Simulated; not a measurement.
# CdSe (F-43m): how far a G0W0 gap depends on its settings, part 2 of 2

unnamed code, plane waves. The steps go on from the part before.

## (4) From HSE06, 150 empty bands, 100 eV

The input, input.yaml:

```yaml
crystal:
  lattice:
    - [0.0, 3.0677809647, 3.0677809647]
    - [3.0677809647, 0.0, 3.0677809647]
    - [3.0677809647, 3.0677809647, 0.0]
  atoms:
    - { symbol: Cd, position: [0.0, 0.0, 0.0] }
    - { symbol: Se, position: [0.25, 0.25, 0.25] }
kpoints:
  mp_grid: { grid: [4, 4, 4] }
hamiltonian:
  xc: hse06
scf:
  occupations: { method: fixed }
gw:
  n_empty_bands: 150
  ecut_chi: 100
  qp_bands: [v1, c1]
  qp_kpoints: band_edges
  screening: { model: contour_deformation }
```

Started as:

```console
$ dft run input.yaml --threads 4 --pin off --max-ram 3686MiB --backend cpu --events-out ev --progress --plain --runs-dir out
```

What it wrote:

```text
Warning: RAYON_NUM_THREADS=4 ignored (pool sized by the plan → 4); use --threads N
Engine: dft, aarch64-unknown-linux-gnu
Pseudopotentials: kind: paw
Pseudopotential: Cd, paw, valence charge 20, recommended cutoff 420 eV (normal), Cd.paw
Pseudopotential: Se, paw, valence charge 16, recommended cutoff 420 eV (normal), Se.paw
Functional definition: HSE06
  parameter a = 0.25
  parameter omega = 0.11/bohr
  exchange = pbe_x - a*pbe_x_sr(omega) + a*exact_x_sr(omega)
  correlation = pbe_c
davidson cushion auto → on  (no smearing: the cushion is to keep the highest requested band from converging to the state above it; pin scf.eigensolver.cushion to override)
Crystal: 2 atoms, lattice volume = 57.743 Å³
Basis set: ecut = 420 eV, 1139 PW (Γ)
Bands: 22, of which v1, the nominal top of the filled ones, is band 18 counted from 1 (17 counted from 0)
Symmetry: 24 space group operations
Space group: F-43m (ITA 216), of the structure as read, at distance tolerance 3.9e-5 Å
k-points: 8 of 64 (time reversal used)
Non-local potential: Cd, projectors of the file, l = 0: 3, l = 1: 2, l = 2: 2, l = 3: 1
Non-local potential: Se, projectors of the file, l = 0: 2, l = 1: 2, l = 2: 3, l = 3: 1
PAW form: soft (Blöchl's): semilocal exchange-correlation on the pseudo side does not see the compensation charge
PAW frozen core: Cd, regenerated for the run's functional, and the local potential with it (the file was generated under x = pbe(κ = 0.804, μ = 0.2195149727645171), c = pbe(β = 0.06672455060314922))
PAW frozen core: Se, regenerated for the run's functional, and the local potential with it (the file was generated under x = pbe(κ = 0.804, μ = 0.2195149727645171), c = pbe(β = 0.06672455060314922))
PAW one-centre angular grid: Cd, 590 points (default); XC on 64 Gauss nodes
PAW one-centre angular grid: Se, 590 points (default); XC on 64 Gauss nodes
Initial density: superposition of atomic densities (neutral atoms: chi_scale 0, normalization atom), corrected by the library's trained network
Initial wavefunctions: pseudopotential atomic-orbital guess
Functional: x = pbe(κ = 0.804, μ = 0.2195149727645171), c = pbe(β = 0.06672455060314922), warm-up for x = pbe(κ = 0.804, μ = 0.2195149727645171) + 0.25 (exact − pbe) at short range (hse, ω = 0.20786987370883472 Å⁻¹), c = pbe(β = 0.06672455060314922); HSE06 as pw.x's `hse` composes it (authors' and Libxc's form: `xc: wpbeh`)
SCF iter   1: F=—  HF=-13724.740966 eV  |F-HF|=—  |Δ(HF+E_count)|=         —  Δρ=8.27e-4  dr2=2.91e-4  ethr=1.77e-3  ⟨swp⟩=7.6  Hψ=758  notcnv=0
preconditioner: auto → none  [insulator: Δε(μ)=0.539 eV  Ē_g=11.999 eV  n_scr=14 (ndim 8)  ℏωp=20.7 eV  f_vac=0.214]
iter 2 solved again at ethr=4.19e-8 eV; its pass at ethr=8.07e-7 eV (dr2=1.51e-5 eV) is discarded
SCF iter   2: F=-13724.741117 eV  HF=-13724.741078 eV  |F-HF|=3.88e-5  |Δ(HF+E_count)|=   1.12e-4  Δρ=2.01e-4  dr2=1.51e-5  ethr=4.19e-8  ⟨swp⟩=2.0  Hψ=1076  notcnv=0
SCF 1 stopped early in 2 iterations: F = -13724.741117 eV  dr2 = 1.51e-5
Initial density: handed on by an earlier stage of this run
Initial wavefunctions: those handed on with the density
Functional: x = pbe(κ = 0.804, μ = 0.2195149727645171) + 0.25 (exact − pbe) at short range (hse, ω = 0.20786987370883472 Å⁻¹), c = pbe(β = 0.06672455060314922); HSE06 as pw.x's `hse` composes it (authors' and Libxc's form: `xc: wpbeh`)
Exchange kernel: α = 0.2500, screened, ω = 0.2079 Å⁻¹, Wigner–Seitz truncation, v(0) = 1036.1175 eV·Å³, q-mesh 4×4×4, nearest image of the exchange supercell L = 17.35 Å, pair-density grid 18×18×18, without the augmentation charges, whose exchange is taken in its separable form by FFT convolution over the k-point mesh (sized by the pseudopotential files, 24×24×24 at the most), smooth part of the exact exchange by density-matrix convolution
Frozen-core exchange: fock
SCF iter   1: F=—  HF=-13730.102380 eV  |F-HF|=—  |Δ(HF+E_count)|=         —  Δρ=6.26e-3  dr2=1.85e-2  ethr=4.18e-7  ⟨swp⟩=6.8  Hψ=837  notcnv=0
preconditioner: auto → none  [insulator: Δε(μ)=1.457 eV  Ē_g=13.948 eV  n_scr=14 (ndim 8)  ℏωp=20.7 eV  f_vac=0.214]
SCF iter   2: F=—  HF=-13730.093514 eV  |F-HF|=—  |Δ(HF+E_count)|=   8.87e-3  Δρ=2.37e-3  dr2=1.90e-3  ethr=4.18e-7  ⟨swp⟩=4.0  Hψ=712  notcnv=0
SCF iter   3: F=—  HF=-13730.101889 eV  |F-HF|=—  |Δ(HF+E_count)|=   8.38e-3  Δρ=1.56e-3  dr2=8.18e-4  ethr=4.18e-7  ⟨swp⟩=4.0  Hψ=671  notcnv=0
SCF iter   4: F=—  HF=-13730.101756 eV  |F-HF|=—  |Δ(HF+E_count)|=   1.33e-4  Δρ=5.14e-4  dr2=9.93e-5  ethr=4.18e-7  ⟨swp⟩=3.0  Hψ=532  notcnv=0
SCF iter   5: F=—  HF=-13730.101753 eV  |F-HF|=—  |Δ(HF+E_count)|=   3.60e-6  Δρ=1.48e-5  dr2=1.89e-5  ethr=1.95e-7  ⟨swp⟩=2.1  Hψ=393  notcnv=0
SCF iter   6: F=—  HF=-13730.101897 eV  |F-HF|=—  |Δ(HF+E_count)|=   1.44e-4  Δρ=1.38e-4  dr2=1.00e-5  ethr=2.25e-10  ⟨swp⟩=5.0  Hψ=792  notcnv=0
SCF iter   7: F=-13730.101894 eV  HF=-13730.101894 eV  |F-HF|=7.71e-9  |Δ(HF+E_count)|=   3.48e-6  Δρ=1.34e-5  dr2=4.78e-7  ethr=2.25e-10  ⟨swp⟩=4.0  Hψ=674  notcnv=0
SCF 2 stopped early in 7 iterations: F = -13730.101894 eV  dr2 = 4.78e-7
hybrid outer 1: dexx = +9.768e-3 eV, tail = 6.14e-5 eV
Exchange kernel: α = 0.2500, screened, ω = 0.2079 Å⁻¹, Wigner–Seitz truncation, v(0) = 1036.1175 eV·Å³, q-mesh 4×4×4, nearest image of the exchange supercell L = 17.35 Å, pair-density grid 18×18×18, without the augmentation charges, whose exchange is taken in its separable form by FFT convolution over the k-point mesh (sized by the pseudopotential files, 24×24×24 at the most), smooth part of the exact exchange by density-matrix convolution
Frozen-core exchange: fock
SCF iter   1: F=—  HF=-13730.102122 eV  |F-HF|=—  |Δ(HF+E_count)|=         —  Δρ=4.97e-5  dr2=4.32e-7  ethr=8.53e-7  ⟨swp⟩=2.9  Hψ=405  notcnv=0
preconditioner: auto → none  [insulator: Δε(μ)=1.498 eV  Ē_g=13.891 eV  n_scr=14 (ndim 8)  ℏωp=20.7 eV  f_vac=0.216]
SCF iter   2: F=—  HF=-13730.102122 eV  |F-HF|=—  |Δ(HF+E_count)|=   4.12e-7  Δρ=1.66e-5  dr2=8.13e-8  ethr=1.08e-9  ⟨swp⟩=4.0  Hψ=665  notcnv=0
SCF iter   3: F=-13730.102122 eV  HF=-13730.102122 eV  |F-HF|=2.58e-9  |Δ(HF+E_count)|=   1.12e-8  Δρ=9.34e-6  dr2=4.47e-8  ethr=1.32e-10  ⟨swp⟩=3.0  Hψ=494  notcnv=0
SCF 3 converged in 3 iterations: F = -13730.102122 eV  dr2 = 4.47e-8
hybrid outer 2: dexx = +3.709e-7 eV, tail = 1.58e-7 eV, Δε = 2.11e-3 eV (about 1.69e-4 eV left of the loop's levels)
NSCF: frozen V_eff on 8 k-points
Exchange-term sweep: 0 of 8 (spin, k) points
Exchange-term sweep: 1 of 8 (spin, k) points
Exchange-term sweep: 2 of 8 (spin, k) points
Exchange-term sweep: 3 of 8 (spin, k) points
Exchange-term sweep: 4 of 8 (spin, k) points
Exchange-term sweep: 5 of 8 (spin, k) points
Exchange-term sweep: 6 of 8 (spin, k) points
Exchange-term sweep: 7 of 8 (spin, k) points
Exchange-term sweep: 8 of 8 (spin, k) points
G₀W₀ screening: q 1/8
G₀W₀ screening: q 2/8 (q-point 5)
G₀W₀ screening: q 3/8 (q-point 6)
G₀W₀ screening: q 4/8 (q-point 2)
G₀W₀ screening: q 5/8 (q-point 4)
G₀W₀ screening: q 6/8 (q-point 8)
G₀W₀ screening: q 7/8 (q-point 3)
G₀W₀ screening: q 8/8 (q-point 7)
G₀W₀ self-energy: k 1/4
G₀W₀ self-energy: k 2/4
G₀W₀ self-energy: k 3/4
G₀W₀ self-energy: k 4/4
NSCF: frozen V_eff on 1 k-points
hybrid SCF converged: 2 outer / 10 inner (+2 warm-up), last move |dexx| = 3.71e-7 eV, tail = 1.58e-7 eV
Stability not checked: this state was not tested for a lower state beside it, because the functional holds exact exchange (a hybrid, or Hartree-Fock), whose exchange loop this test does not read (fock_operator; see scf.lower_state_search)
Free energy (F): -13730.102122 eV
Frozen-core exchange: fock
Harris-Foulkes:  -13730.102122 eV  (|F-HF|=2.58e-9)
Internal energy: -13730.102122 eV  (E = F + TS)
E sigma→0 (E₀):  -13730.102122 eV
Fermi energy:    6.541960 eV
--- Per-component energies (eV) ---
  E_band       = -1005.497631
  E_kinetic    = 623.777130
  E_local      = -6441.157707  (includes V_loc(G=0)·N_el)
  E_nonlocal   = -562.012085
  E_hartree    = 3062.742811
  E_xc         = -224.542227
  E_vxc        = -253.825514  (∫ρ·V_xc dr)
  E_exx        = -156.605148  (= α·E_x^exact, valence–valence)
  E_paw        = -5898.993860  (= ΣΔE_a)
  E_vpaw       = -184.551480  (= ΣTr[D̂ρ^β])
  E_aug_tail   = -0.000612  (compensation charges beyond the density's cutoff)
  E_ewald      = -4131.637439
  E_core_change = -1.672985  (= ΣΔE_core)
  E_smearing   = -0.000000  (= −TS)
  E_closure    = -0.000000  (closes the sum)
  Σ components = -13730.102122   (vs F -13730.102122, Δ=-1.82e-12)
--- Band table (eV; the first three rows and the last of 8) ---
  k-point 0: bands = ["-100.1733", "-59.9023", "-59.9023", "-59.9023", "-43.6188", "-43.6188", "-43.6188", "-43.6151", "-43.6151", "-6.9758", "-2.5732", "-2.5732", "-2.5732", "-2.2239", "-2.2239", "6.5420", "6.5420", "6.5420", "8.0406", "13.5075"]
  k-point 1: bands = ["-100.1733", "-59.9023", "-59.9023", "-59.9022", "-43.6188", "-43.6188", "-43.6188", "-43.6151", "-43.6151", "-6.7866", "-2.5230", "-2.5230", "-2.3436", "-2.2224", "-2.2224", "3.8417", "6.1358", "6.1358", "9.7544", "13.4806"]
  k-point 2: bands = ["-100.1734", "-59.9023", "-59.9023", "-59.9022", "-43.6188", "-43.6188", "-43.6188", "-43.6150", "-43.6150", "-6.5978", "-2.4858", "-2.4858", "-2.2051", "-2.2051", "-1.9043", "2.0319", "5.7813", "5.7813", "9.8820", "13.9952"]
  k-point 7: bands = ["-100.1733", "-59.9024", "-59.9023", "-59.9021", "-43.6188", "-43.6188", "-43.6188", "-43.6151", "-43.6150", "-6.4825", "-2.4018", "-2.3930", "-2.2592", "-2.2179", "-1.7069", "2.4685", "4.2368", "4.3239", "12.6266", "12.6523"]
  guard bands above this table: 2 of the run's 22 bands. The solve was not asked for them (output.publish_guard_bands: true or output.eigenvalues: true publishes all)
--- G₀W₀: contour deformation, 7 samples at zero and on the imaginary axis and 2 off it, 64 q-points, 150 empty bands' worth ---
  eigenvalues of the whole cell's RPA ε∞ on this k-mesh (on a slab, of 1 + 4πα/V) = 8.1117, 8.1117, 8.1117; static W/v taken at q = 0 is 0.123279
  bands read: the sum over 168 bands ends inside a degenerate multiplet in 3 slots, whose members it reads at an even weight; the widest, k=0: bands 168 to 170 (counted from 1) at 1/3 each
  gw.qp_kpoints: band_edges: 4 of 8 stored k-points solved, in 1 pass; an edge of the gap read off the rows below is read off those points alone
    valence top: of the k-points left out ik 5 came nearest to being solved in a further pass, in band 18 (counted from 1, as in the quasiparticle table): it holds the edge there only if its correction is more favourable than any solved in that band by at least 0.784 eV; those differ by 0.096 eV
    conduction bottom: of the k-points left out ik 3 came nearest to being solved in a further pass, in band 19 (counted from 1, as in the quasiparticle table): it holds the edge there only if its correction is more favourable than any solved in that band by at least 2.555 eV; those differ by 0.179 eV
    ik  band        ε_KS         Σx   Σc(E_QP)       V_xc       Z   E_QP_lin       E_QP  E_QP is
     0    18      6.5420   -19.5348     1.8451   -17.5005  0.7671     6.3517     6.3528  root
     0    19      8.0406    -8.3737    -3.5762   -11.9774  0.7959     8.0681     8.0681  root
     1    18      6.1358   -18.9709     1.8998   -16.8558  0.7646     5.9192     5.9206  root
     1    19      9.7544    -8.3816    -3.7148   -12.1598  0.7893     9.8179     9.8178  root
     2    18      5.7813   -18.5336     1.9675   -16.3304  0.7618     5.5439     5.5456  root
     2    19      9.8820    -7.7786    -3.7880   -11.6263  0.7925     9.9417     9.9416  root
     6    18      4.6557   -17.1790     2.1737   -14.7202  0.7510     4.3679     4.3707  root
     6    19     10.5326    -5.6577    -3.5082    -9.0502  0.7989    10.4172    10.4169  root
```

Run time: 64 s. Hardware: 4 threads of Arm Neoverse N1, shared host; peak memory 0.91 GiB.

On its 4×4×4 mesh the gap goes from 1.50 eV (HSE06) to 1.72 eV, a shift of +0.22 eV, with 150 empty bands and a screening cutoff of 100 eV. The renormalisation factors Z of the two edge bands lie between 0.75 and 0.80.

## (5) All runs side by side

This closing draws on all 2 parts.

| start | potentials | frequencies | empty bands | cutoff (eV) | mesh | Kohn-Sham gap (eV) | G0W0 gap (eV) |
| --- | --- | --- | --- | --- | --- | --- | --- |
| PBE | PAW | full | 45 | 120 | 4×4×4 | 0.54 | 1.05 |
| HSE06 | PAW | full | 150 | 100 | 4×4×4 | 1.50 | 1.72 |

Gaps are those on each run's own mesh. Runs that failed or were set aside have no row.

What this shows: Over the runs in the table the G0W0 gap on the mesh spans 1.05 to 1.72 eV, and the shift from the starting levels +0.22 to +0.51 eV; where more than one setting differs between two runs, no single one explains their difference. G0W0 values are finite-basis, finite-mesh values.
